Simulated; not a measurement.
# SiO2: a trial structure relaxed

Aim: relax SiO2 from this start, SiS2 type (I-42d, No. 122), and see where it ends.


Computed with an electronic-structure code (DFT PBE, scalar-relativistic, plane waves, PAW, unless a step's input says otherwise).

3 further runs of the same task are left out: 3 set aside as unsound or not needed. Runs told in other sessions of the task aren't counted.

### 1 The structure to begin with

It takes space group I-42d (No. 122, tetragonal). The conventional cell has a = 4.655 Å, b = 4.655 Å, c = 7.488 Å, α = 90.00°, β = 90.00°, γ = 90.00°. Si (site symmetry -4) has 4 O at 1.83 Å in its first shell of neighbours. Around O (site symmetry 2) lie 2 Si at 1.83 Å.

Coordinates:

```cif
data_structure
_symmetry_space_group_name_H-M 'P 1'
_symmetry_Int_Tables_number 1
_cell_length_a 4.9852
_cell_length_b 4.9852
_cell_length_c 4.9852
_cell_angle_alpha 124.333
_cell_angle_beta 124.333
_cell_angle_gamma 82.645
_cell_volume 81.13
loop_
_atom_site_label
_atom_site_type_symbol
_atom_site_fract_x
_atom_site_fract_y
_atom_site_fract_z
_atom_site_occupancy
Si1 Si 0.00000 0.00000 0.00000 1
Si2 Si 0.75000 0.25000 0.50000 1
O1 O 0.37500 0.35220 0.47720 1
O2 O 0.64780 0.12500 0.02280 1
O3 O 0.87500 0.89780 0.52280 1
O4 O 0.10220 0.62500 0.97720 1
```

This is candidate A: SiS2 type (I-42d, No. 122).

### 2 Probe: one point at the start (candidate A)

Contents of input.yaml:

```yaml
crystal:
  lattice:
    - [-2.327589789, 2.327589789, 3.7438981144]
    - [2.327589789, -2.327589789, 3.7438981144]
    - [2.327589789, 2.327589789, -3.7438981144]
  atoms:
    - { symbol: Si, position: [0.0, 0.0, 0.0] }
    - { symbol: Si, position: [0.75, 0.25, 0.5] }
    - { symbol: O, position: [0.375, 0.3522, 0.4772] }
    - { symbol: O, position: [0.6478, 0.125, 0.0228] }
    - { symbol: O, position: [0.875, 0.8978, 0.5228] }
    - { symbol: O, position: [0.1022, 0.625, 0.9772] }
basis:
  ecutwfc: 420
kpoints:
  mp_grid: { grid: [6, 6, 6] }
hamiltonian:
  xc: pbe
scf:
  occupations: { method: gaussian, width: 0.1 }
  lower_state_search: "off"
output:
  forces: true
  stress: true
  eigenvalues: true
```

On the command line:

```sh
$ dft run input.yaml --threads 1 --pin off --max-ram 2560MiB --backend cpu --events-out ev --progress --plain --runs-dir out
```

The log of the run:

```text
Warning: RAYON_NUM_THREADS=1 ignored (pool sized by the plan → 1); use --threads N
Engine: dft, aarch64-unknown-linux-gnu
Pseudopotentials: kind: paw
Pseudopotential: Si, paw, valence charge 4, recommended cutoff 420 eV (normal), Si.paw
Pseudopotential: O, paw, valence charge 6, recommended cutoff 420 eV (normal), O.paw
Functional definition: PBE
  parameter kappa = 0.804
  parameter beta = 0.06672455060314922
  exchange = pbe_x(kappa = kappa, mu = beta*pi^2/3)
  correlation = pbe_c(beta = beta)
Crystal: 6 atoms, lattice volume = 81.133 Å³
Basis set: ecut = 420 eV, 1613 PW (Γ), exchange–correlation on 72×72×72 points (8 copies of the dense FFT grid, shifted against one another)
Bands: 22, of which v1, the nominal top of the filled ones, is band 16 counted from 1 (15 counted from 0)
Symmetry: 8 space group operations
Space group: I-42d (ITA 122), of the structure as read, at distance tolerance 4.3e-5 Å
k-points: 30 of 216 (time reversal used)
Non-local potential: Si, projectors of the file, l = 0: 2, l = 1: 2, l = 2: 2
Non-local potential: O, projectors of the file, l = 0: 2, l = 1: 2, l = 2: 1
PAW form: soft (Blöchl's): semilocal exchange-correlation on the pseudo side does not see the compensation charge
PAW one-centre angular grid: Si, 110 points (default); XC on 64 Gauss nodes
PAW one-centre angular grid: O, 110 points (default); XC on 64 Gauss nodes
Initial density: superposition of atomic densities (neutral atoms: chi_scale 0, normalization atom), corrected by the library's trained network
Initial wavefunctions: pseudopotential atomic-orbital guess
Functional: x = pbe(κ = 0.804, μ = 0.2195149727645171), c = pbe(β = 0.06672455060314922)
SCF iter   1: F=—  HF=-3544.191435 eV  |F-HF|=—  |Δ(HF+E_count)|=         —  Δρ=1.39e-3  dr2=9.58e-4  ethr=1.77e-3  ⟨swp⟩=6.2  Hψ=3704  notcnv=0
preconditioner: auto → none  [insulator: Δε(μ)=3.316 eV  Ē_g=13.411 eV  σ=0.100 eV  W_gap=1.00  n_scr=14 (ndim 8)  ℏωp=23.3 eV  f_vac=0.039  D(μ)=0.00/eV (n_scr^D=0)  ε∞_Penn≈4.0]
SCF iter   2: F=—  HF=-3544.193607 eV  |F-HF|=—  |Δ(HF+E_count)|=   2.17e-3  Δρ=7.83e-4  dr2=2.08e-4  ethr=2.99e-6  ⟨swp⟩=2.0  Hψ=1342  notcnv=0
SCF iter   3: F=—  HF=-3544.193840 eV  |F-HF|=—  |Δ(HF+E_count)|=   2.33e-4  Δρ=3.76e-4  dr2=4.89e-5  ethr=6.49e-7  ⟨swp⟩=2.1  Hψ=961  notcnv=0
automatic band count: iteration 3 solves 21 bands in place of 22: the levels show a gap, and the empty bands left out lie too high to hold charge; the band table lists the bands solved (type scf.n_extra_bands for more)
SCF iter   4: F=—  HF=-3544.193968 eV  |F-HF|=—  |Δ(HF+E_count)|=   1.28e-4  Δρ=1.56e-4  dr2=1.75e-5  ethr=1.53e-7  ⟨swp⟩=2.0  Hψ=1087  notcnv=0
SCF iter   5: F=—  HF=-3544.193962 eV  |F-HF|=—  |Δ(HF+E_count)|=   5.60e-6  Δρ=4.02e-5  dr2=8.28e-7  ethr=5.47e-8  ⟨swp⟩=2.7  Hψ=1013  notcnv=0
SCF iter   6: F=-3544.193962 eV  HF=-3544.193963 eV  |F-HF|=5.27e-8  |Δ(HF+E_count)|=   5.65e-8  Δρ=1.28e-5  dr2=8.27e-8  ethr=3.13e-10  ⟨swp⟩=4.7  Hψ=2976  notcnv=0
SCF 1 converged in 6 iterations: F = -3544.193962 eV  dr2 = 8.27e-8
SCF converged after 6 iterations
Free energy (F): -3544.193962 eV
Harris-Foulkes:  -3544.193963 eV  (|F-HF|=5.27e-8)
Internal energy: -3544.193962 eV  (E = F + TS)
E sigma→0 (E₀):  -3544.193962 eV
Fermi energy:    3.742017 eV
--- Per-component energies (eV) ---
  E_band       = -126.135752
  E_kinetic    = 769.742690
  E_local      = -1712.400151  (includes V_loc(G=0)·N_el)
  E_nonlocal   = 233.335403
  E_hartree    = 595.995818
  E_xc         = -401.215405
  E_vxc        = -464.616242  (∫ρ·V_xc dr)
  E_paw        = -1654.305725  (= ΣΔE_a)
  E_vpaw       = -144.193657  (= ΣTr[D̂ρ^β])
  E_aug_tail   = 0.009531  (compensation charges beyond the density's cutoff)
  E_ewald      = -1375.356125
  E_smearing   = -0.000000  (= −TS)
  E_closure    = 0.000000  (closes the sum)
  Σ components = -3544.193962   (vs F -3544.193962, Δ=0.00e0)
--- Forces (eV/Å), atoms counted from 1 ---
  atom   1  Si    -0.00000000    -0.00000000     0.00000000
  atom   2  Si    -0.00000000    -0.00000000     0.00000000
  atom   3  O     -4.47871716    -0.00000000     0.00000000
  atom   4  O      0.00000000     4.47871716    -0.00000000
  atom   5  O      4.47871716    -0.00000000    -0.00000000
  atom   6  O      0.00000000    -4.47871716     0.00000000
  max |Σ_I F_I| component: 1.58e-17 eV/Å
--- Stress (GPa, compression-positive) ---
      -33.984568       0.000000       0.000000
        0.000000     -33.984568       0.000000
        0.000000       0.000000     -21.067021
  P = ⅓ Tr σ = -29.6787 GPa (-296.787 kbar)
--- Band table (eV; the first three rows and the last of 30) ---
  k-point 0: bands = ["-15.8886", "-14.3364", "-14.3364", "-14.0368", "-4.5881", "-2.1637", "-2.1637", "-1.4794", "-1.2340", "-0.7353", "0.7630", "1.0908", "1.0908", "1.5608", "1.5608", "1.7674", "5.4024", "8.1086", "9.6116", "10.6603", "10.6603"]
  k-point 1: bands = ["-15.7628", "-14.4263", "-14.3634", "-14.0852", "-4.5609", "-2.7341", "-2.0438", "-1.3222", "-0.7933", "-0.7234", "0.8203", "0.9102", "1.0924", "1.4597", "1.5899", "1.6764", "6.0771", "8.4490", "9.4670", "10.7576", "10.7979"]
  k-point 2: bands = ["-15.4290", "-14.6586", "-14.4011", "-14.2260", "-4.4463", "-3.5021", "-1.6888", "-1.2448", "-0.8818", "-0.2463", "0.3871", "0.8553", "1.4039", "1.4258", "1.7686", "1.8202", "7.2032", "8.7281", "9.3120", "10.6357", "10.8422"]
  k-point 29: bands = ["-15.0131", "-15.0131", "-14.3918", "-14.3918", "-3.8697", "-3.8697", "-1.3591", "-1.3591", "0.1568", "0.1568", "0.5216", "0.5216", "0.5912", "0.5912", "1.9483", "1.9483", "8.0697", "8.0697", "8.3041", "8.3041", "10.5153"]
```

Wall time 5.3 s (1 thread of Arm Neoverse V1, shared host); peak memory 0.3 GiB.

The probe gives pressure -29.7 GPa, largest force 4.48 eV/Å, gap on this mesh 3.32 eV. 

[end of part 1 of 4]
